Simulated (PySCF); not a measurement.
# H2 (hydrogen): CCSD(T)/aug-cc-pVTZ

What is the vertical electron affinity of H2 (hydrogen) at CCSD(T)/aug-cc-pVTZ? Input form: a Python script.

The results are computed with PySCF 2.14.0.

3 further runs of the same task are left out: 3 set aside as unsound or not needed.

**1. The structure to begin with**

The species is H2 (2 atoms), meant as a singlet with charge 0. As SMILES, `[H][H]`. Geometry: relaxed at PBE0-D4/def2-TZVP.

Bond lengths: H1–H2 0.746 Å.

**2. The energy at CCSD(T)/aug-cc-pVTZ**

input.py reads:

```python
# [H][H]
from pyscf import gto, scf, cc

molecule = gto.M(
    atom='''
H    0.319300  -0.099200   0.165500
H   -0.319300   0.099200  -0.165500
''',
    verbose=4,
    max_memory=1860,
    charge=0,
    basis='aug-cc-pvtz',
    spin=0,
)

hf = scf.RHF(molecule)
hf.conv_tol = 1e-10
hf.kernel()
if not hf.converged:
    hf = hf.newton().run(hf.mo_coeff, hf.mo_occ)

mycc = cc.CCSD(hf)
mycc.kernel()
e_t = mycc.ccsd_t()
etot = mycc.e_tot + e_t
print('Final energy', etot)
```

On the command line:

```console
$ OMP_NUM_THREADS=1 python input.py
```

Standard output:

```text
PySCF version 2.14.0

[INPUT] num. atoms = 2
[INPUT] num. electrons = 2
[INPUT] charge = 0
[INPUT] spin (= nelec alpha-beta = 2S) = 0
[INPUT] symmetry False subgroup None
[INPUT] Mole.unit = angstrom
[INPUT] Symbol           X                Y                Z      unit          X                Y                Z       unit  Magmom
[INPUT]  1 H      0.319300000000  -0.099200000000   0.165500000000 AA    0.603389551574  -0.187460831557   0.312749673616 Bohr   0.0
[INPUT]  2 H     -0.319300000000   0.099200000000  -0.165500000000 AA   -0.603389551574   0.187460831557  -0.312749673616 Bohr   0.0

nuclear repulsion = 0.709214241353574
number of shells = 18
number of NR pGTOs = 50
number of NR cGTOs = 46
basis = aug-cc-pvtz
ecp = {}

******** <class 'pyscf.scf.hf.RHF'> ********
method = RHF
initial guess = minao
damping factor = 0
level_shift factor = 0
DIIS = <class 'pyscf.scf.diis.CDIIS'>
diis_start_cycle = 1
diis_space = 8
diis_damp = 0
SCF conv_tol = 1e-10
SCF conv_tol_grad = None
SCF max_cycles = 50
direct_scf = True
direct_scf_tol = 1e-13
Set gradient conv threshold to 1e-05
Initial guess from minao.
init E= -0.812265371006721
  HOMO = -0.551871926513575  LUMO = 0.0488140590463542  gap/eV = 16.34550
cycle= 1 E= -1.13197450719997  delta_E= -0.32  |g|= 0.0447  |ddm|= 0.659
  HOMO = -0.600303888330115  LUMO = 0.0520989967499387  gap/eV = 17.75279
cycle= 2 E= -1.13292325107437  delta_E= -0.000949  |g|= 0.00731  |ddm|= 0.0264
  HOMO = -0.593172541002628  LUMO = 0.0524585614786369  gap/eV = 17.56852
cycle= 3 E= -1.13295956787721  delta_E= -3.63e-05  |g|= 0.000948  |ddm|= 0.0074
  HOMO = -0.592775588981758  LUMO = 0.0524924245576622  gap/eV = 17.55864
cycle= 4 E= -1.1329601353398  delta_E= -5.67e-07  |g|= 4.44e-05  |ddm|= 0.00126
  HOMO = -0.59277510306471  LUMO = 0.0524940544242444  gap/eV = 17.55867
cycle= 5 E= -1.13296013659861  delta_E= -1.26e-09  |g|= 2.17e-06  |ddm|= 6.85e-05
  HOMO = -0.592774603472095  LUMO = 0.052494037728631  gap/eV = 17.55865
cycle= 6 E= -1.13296013660174  delta_E= -3.13e-12  |g|= 1.86e-07  |ddm|= 7.59e-06
  HOMO = -0.592774723496271  LUMO = 0.0524940411051512  gap/eV = 17.55866
Extra cycle  E= -1.13296013660177  delta_E= -2.8e-14  |g|= 4.52e-08  |ddm|= 2.67e-07
converged SCF energy = -1.13296013660177

******** <class 'pyscf.cc.ccsd.CCSD'> ********
CC2 = 0
CCSD nocc = 1, nmo = 46
max_cycle = 50
direct = 0
conv_tol = 1e-07
conv_tol_normt = 1e-05
diis_space = 6
diis_start_cycle = 0
diis_start_energy_diff = 1e+09
Init t2, MP2 energy = -1.16497135280123  E_corr(MP2) -0.0320112161994626
Init E_corr(CCSD) = -0.0320112161994638
cycle = 1  E_corr(CCSD) = -0.0372458393289887  dE = -0.00523462313  norm(t1,t2) = 0.0202702
cycle = 2  E_corr(CCSD) = -0.0388389622094956  dE = -0.00159312288  norm(t1,t2) = 0.00718526
cycle = 3  E_corr(CCSD) = -0.0396781100461567  dE = -0.000839147837  norm(t1,t2) = 0.00276845
cycle = 4  E_corr(CCSD) = -0.0396700146642832  dE = 8.09538187e-06  norm(t1,t2) = 0.000292514
cycle = 5  E_corr(CCSD) = -0.0396686477516066  dE = 1.36691268e-06  norm(t1,t2) = 2.44951e-05
cycle = 6  E_corr(CCSD) = -0.0396688749056273  dE = -2.27154021e-07  norm(t1,t2) = 5.6511e-06
cycle = 7  E_corr(CCSD) = -0.0396688790919736  dE = -4.18634637e-09  norm(t1,t2) = 1.02874e-06
CCSD converged
E(CCSD) = -1.172629015693742  E_corr = -0.03966887909197364
CCSD(T) correction = 5.52825694285693e-20
Final energy -1.172629015693742
```

It took 1.2 s on 1 thread of Arm Neoverse V1, shared host; peak memory 0.13 GiB.

**3. The doublet anion, same level**

input.xyz reads:

```xyz
2

H      0.319300    -0.099200     0.165500
H     -0.319300     0.099200    -0.165500
```

job.py reads:

```python
from pyscf import gto, cc

mol = gto.M(
    atom='input.xyz',
    max_memory=1860,
    spin=1,
    verbose=4,
    charge=-1,
    basis='aug-cc-pvtz',
)

mf = mol.UHF()
mf.conv_tol = 1e-10
mf.kernel()
if not mf.converged:
    mf = mf.newton().run(mf.mo_coeff, mf.mo_occ)

mycc = cc.CCSD(mf)
mycc.kernel()
e_t = mycc.ccsd_t()
energy = mycc.e_tot + e_t
print('E(%s) = %.9f' % ('CCSD(T)', energy))
```

On the command line:

```console
$ OMP_NUM_THREADS=1 python job.py
```

Standard output:

```text
PySCF version 2.14.0

[INPUT] num. atoms = 2
[INPUT] num. electrons = 3
[INPUT] charge = -1
[INPUT] spin (= nelec alpha-beta = 2S) = 1
[INPUT] symmetry False subgroup None
[INPUT] Mole.unit = angstrom
[INPUT] Symbol           X                Y                Z      unit          X                Y                Z       unit  Magmom
[INPUT]  1 H      0.319300000000  -0.099200000000   0.165500000000 AA    0.603389551574  -0.187460831557   0.312749673616 Bohr   0.0
[INPUT]  2 H     -0.319300000000   0.099200000000  -0.165500000000 AA   -0.603389551574   0.187460831557  -0.312749673616 Bohr   0.0

nuclear repulsion = 0.709214241353574
number of shells = 18
number of NR pGTOs = 50
number of NR cGTOs = 46
basis = aug-cc-pvtz
ecp = {}

******** <class 'pyscf.scf.uhf.UHF'> ********
method = UHF
initial guess = minao
damping factor = 0
level_shift factor = 0
DIIS = <class 'pyscf.scf.diis.CDIIS'>
diis_start_cycle = 1
diis_space = 8
diis_damp = 0
SCF conv_tol = 1e-10
SCF conv_tol_grad = None
SCF max_cycles = 50
direct_scf = True
direct_scf_tol = 1e-13
number electrons alpha = 2  beta = 1
Set gradient conv threshold to 1e-05
init E= -0.812265371006721
[... the frontier-level lines of each cycle are left out ...]

cycle= 1 E= -1.07871055241499  delta_E= -0.266  |g|= 0.0331  |ddm|= 91.7
cycle= 2 E= -1.08029435343287  delta_E= -0.00158  |g|= 0.00929  |ddm|= 3.37
cycle= 3 E= -1.08057119837362  delta_E= -0.000277  |g|= 0.00253  |ddm|= 3.53
cycle= 4 E= -1.08060650137822  delta_E= -3.53e-05  |g|= 0.000544  |ddm|= 3.81
cycle= 5 E= -1.08060811614365  delta_E= -1.61e-06  |g|= 0.000118  |ddm|= 1.77
cycle= 6 E= -1.08060814967667  delta_E= -3.35e-08  |g|= 3.55e-05  |ddm|= 0.244
cycle= 7 E= -1.08060815219462  delta_E= -2.52e-09  |g|= 3.22e-06  |ddm|= 0.00696
cycle= 8 E= -1.08060815221321  delta_E= -1.86e-11  |g|= 2.46e-07  |ddm|= 0.0091
Extra cycle  E= -1.08060815221397  delta_E= -7.63e-13  |g|= 9.15e-08  |ddm|= 6.25e-05
converged SCF energy = -1.08060815221397  <S^2> = 0.75028987  2S+1 = 2.0002898

******** <class 'pyscf.cc.uccsd.UCCSD'> ********
CC2 = 0
CCSD nocc = (np.int64(2), np.int64(1)), nmo = (46, 46)
max_cycle = 50
direct = 0
conv_tol = 1e-07
conv_tol_normt = 1e-06
diis_space = 6
diis_start_cycle = 0
diis_start_energy_diff = 1e+09
Init t2, MP2 energy = -0.0339148006889925
Init E_corr(UCCSD) = -0.0339148006890047
cycle = 1  E_corr(UCCSD) = -0.0394378590769021  dE = -0.00552305839  norm(t1,t2) = 0.0299815
cycle = 2  E_corr(UCCSD) = -0.0410973358945192  dE = -0.00165947682  norm(t1,t2) = 0.012136
cycle = 3  E_corr(UCCSD) = -0.0420671223732204  dE = -0.000969786479  norm(t1,t2) = 0.00585199
cycle = 4  E_corr(UCCSD) = -0.0419711654464846  dE = 9.59569267e-05  norm(t1,t2) = 0.00131995
cycle = 5  E_corr(UCCSD) = -0.0419688945003934  dE = 2.27094609e-06  norm(t1,t2) = 0.000278116
cycle = 6  E_corr(UCCSD) = -0.0419684513319623  dE = 4.43168431e-07  norm(t1,t2) = 4.78865e-05
cycle = 7  E_corr(UCCSD) = -0.0419685012626987  dE = -4.99307364e-08  norm(t1,t2) = 1.0685e-05
cycle = 8  E_corr(UCCSD) = -0.041968546754362  dE = -4.54916633e-08  norm(t1,t2) = 2.51694e-06
cycle = 9  E_corr(UCCSD) = -0.0419685669155229  dE = -2.01611609e-08  norm(t1,t2) = 1.01903e-06
cycle = 10  E_corr(UCCSD) = -0.0419685584217959  dE = 8.49372703e-09  norm(t1,t2) = 2.20176e-07
UCCSD converged
E(UCCSD) = -1.122576710635767  E_corr = -0.04196855842179585
UCCSD(T) correction = -0.00018470577519659
E(CCSD(T)) = -1.122761416
```

It took 2.4 s on 1 thread of Arm Neoverse V1, shared host; peak memory 0.32 GiB.

**4. What came out**

Level: CCSD(T)/aug-cc-pVTZ.

| quantity | value |
| --- | --- |
| singlet H2: total energy | -1.17263 Eh |
| singlet H2: dipole moment (Hartree–Fock density) | 0.00 D |
| singlet H2: HOMO energy (Hartree–Fock orbitals) | -16.13 eV |
| singlet H2: LUMO energy (Hartree–Fock orbitals) | 1.43 eV |
| singlet H2: HOMO–LUMO gap (Hartree–Fock orbitals) | 17.56 eV |
| singlet H2: correlation energy | -39.7 mEh |
| singlet H2: (T) correction | 0.00 mEh |
| singlet H2: T1 diagnostic | 0.005 |
| doublet anion: total energy | -1.12276 Eh |
| doublet anion: HOMO energy (Hartree–Fock orbitals) (highest over α and β) | 1.42 eV |
| doublet anion: LUMO energy (Hartree–Fock orbitals) (lowest over α and β) | 4.26 eV |
| doublet anion: correlation energy | -42.2 mEh |
| doublet anion: (T) correction | -0.18 mEh |
| doublet anion: ⟨S²⟩ of the reference determinant | 0.750 |
| doublet anion: T1 diagnostic | 0.014 |
| vertical electron affinity (to the doublet anion) | -1.357 eV |

What this shows: The anion lies 1.36 eV (131 kJ/mol) above the neutral: the electron isn't bound at this level, and such a value depends on the basis. The triples (singlet H2) make up 0.0 % of the correlation energy. The triples (doublet anion) make up 0.4 % of the correlation energy. The HOMO (doublet anion) lies at positive energy, 1.42 eV: the electron is unbound at this level or held by a compact basis; values depend on the basis.
